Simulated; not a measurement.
This script for a geometry optimisation of CH4ClF2NSi, SMILES CN[Si](F)(F)Cl with the program through its Python package holds a mistake.

`ch4clf2nsi.py`
```python
"""Relax the CH4ClF2NSi molecule."""

import warnings

import dft as az
import numpy as np

GEOMETRY = """
C    -0.34170   -0.58750   -1.23610
N     0.28240    0.44090   -0.42530
Si    0.17640    0.48300    1.25610
F     0.81040   -0.92610    1.78160
F     1.20360    1.62690    1.74040
Cl   -1.68900    0.84030    1.92110
H    -0.00540   -1.55510   -1.03750
H    -1.43710   -0.49790   -1.10940
H    -0.19510   -0.31310   -2.26280
H     1.27870    0.43740   -0.62530
"""

warnings.simplefilter("ignore", az.DeckWarning)

molecule = az.Crystal.molecule()
for line in GEOMETRY.strip().splitlines():
    symbol, *xyz = line.split()
    molecule = molecule.atom(symbol, [float(v) for v in xyz])

setup = (
    molecule.calculation()
    .basis(gaussian="def2-SVP")
    .functional("pbe0")
    .kpoints(2, 2, 2)
)
symbols = [site.symbol for site in molecule.cartesian_sites]
start = np.array([site.position_ang for site in molecule.cartesian_sites], dtype=float)
def progress(event):
    if event["event"] == "relax_step":
        row = event["data"]
        print(f"step {row['step']:3d}  E = {row['lagrangian_ev']:.6f} eV  largest force component {row['allowed_force_max_ev_ang']:.4f} eV/A")


rep = setup.relax(force_tolerance=0.01, max_steps=30).session().plan().execute(on_event=progress).report
end = np.array(rep["positions_ang"])

print("reference energy %16.6f eV" % rep["reference_energy_ev"])
print("total energy     %16.6f eV" % rep["free_energy_ev"])
print("occupied orbitals outside the frozen core (up, down):", rep["n_occupied"], " frozen:", rep["n_frozen"], " virtual:", rep["n_virtual"])

print("final positions (A) and the move of each atom")
for symbol, xyz, old in zip(symbols, end, start):
    print(f"{symbol:2s} {xyz[0]:10.5f} {xyz[1]:10.5f} {xyz[2]:10.5f}   {np.linalg.norm(xyz - old):7.4f}")
with open("ch4clf2nsi_opt.xyz", "w") as handle:
    handle.write(f"{len(symbols)}\nrelaxed CH4ClF2NSi\n")
    handle.writelines(f"{s:2s} {x:11.6f} {y:11.6f} {z:11.6f}\n" for s, (x, y, z) in zip(symbols, end))
```

```console
$ python ch4clf2nsi.py
Traceback (most recent call last):
  File "ch4clf2nsi.py", line 42, in <module>
    rep = setup.relax(force_tolerance=0.01, max_steps=30).session().plan().execute(on_event=progress).report
          ~~~~~~~~~~~~~~~~~~~~~~~~~~~~~~~~~~~~~~~~~~~~~~~~~~~~~~~^^
  ...
dft.RefusalError: invalid value for `basis.gaussian`: such a run doesn't read kpoints; remove what it names
```
(Library frames cut from the traceback.)

Why does it end like this?

The fault: a molecule in a Gaussian basis takes no k-points. The cap on steps that the faulty run carried goes too. Mended:

```diff
--- before
+++ after
@@ -31,3 +31,2 @@
     .functional("pbe0")
-    .kpoints(2, 2, 2)
 )
@@ -41,3 +40,3 @@
 
-rep = setup.relax(force_tolerance=0.01, max_steps=30).session().plan().execute(on_event=progress).report
+rep = setup.relax(force_tolerance=0.01).session().plan().execute(on_event=progress).report
 end = np.array(rep["positions_ang"])
```

After the fix:

Running `python ch4clf2nsi.py` prints:
```text
step   1  E = -28403.227365 eV  largest force component 2.6232 eV/A
step   2  E = -28403.463855 eV  largest force component 0.9255 eV/A
step   3  E = -28403.531650 eV  largest force component 0.5032 eV/A
step   4  E = -28403.561210 eV  largest force component 0.4835 eV/A
step   5  E = -28403.490504 eV  largest force component 1.9893 eV/A
step   6  E = -28403.588458 eV  largest force component 0.1453 eV/A
step   7  E = -28403.594832 eV  largest force component 0.0933 eV/A
step   8  E = -28403.598251 eV  largest force component 0.0696 eV/A
step   9  E = -28403.599816 eV  largest force component 0.0843 eV/A
step  10  E = -28403.600355 eV  largest force component 0.0718 eV/A
step  11  E = -28403.600598 eV  largest force component 0.0190 eV/A
step  12  E = -28403.600635 eV  largest force component 0.0040 eV/A
reference energy    -28403.600660 eV
total energy        -28403.600660 eV
occupied orbitals outside the frozen core (up, down): [33, 33]  frozen: 0  virtual: [79, 79]
final positions (A) and the move of each atom
C    -0.36330   -0.56562   -1.27301    0.0480
N     0.49774    0.15639   -0.36197    0.3624
Si    0.25240    0.44318    1.27947    0.0889
F     0.67156   -0.75703    2.26642    0.5319
F     1.18030    1.67927    1.71486    0.0628
Cl   -1.70757    0.82789    1.67969    0.2424
H     0.02044   -1.57085   -1.51999    0.4834
H    -1.35880   -0.69047   -0.82283    0.3540
H    -0.50390   -0.01053   -2.21470    0.4350
H     1.39434    0.43657   -0.74512    0.1665
```

It writes `ch4clf2nsi_opt.xyz`:
```text
10
relaxed CH4ClF2NSi
C    -0.363303   -0.565621   -1.273010
N     0.497741    0.156391   -0.361975
Si    0.252398    0.443179    1.279465
F     0.671557   -0.757034    2.266423
F     1.180297    1.679272    1.714864
Cl   -1.707574    0.827886    1.679685
H     0.020445   -1.570846   -1.519995
H    -1.358795   -0.690472   -0.822834
H    -0.503903   -0.010526   -2.214703
H     1.394337    0.436570   -0.745120
```

Reading the output:
- Total energies depend on the basis set; only differences at equal settings carry meaning.
- The end point is the stationary point reached from this start; no frequency run checks that it is a minimum, and the basis set is modest.
- Wall time of the script: 74 s on 1 thread of Arm Neoverse V2 (shared host), peak memory 0.33 GiB.
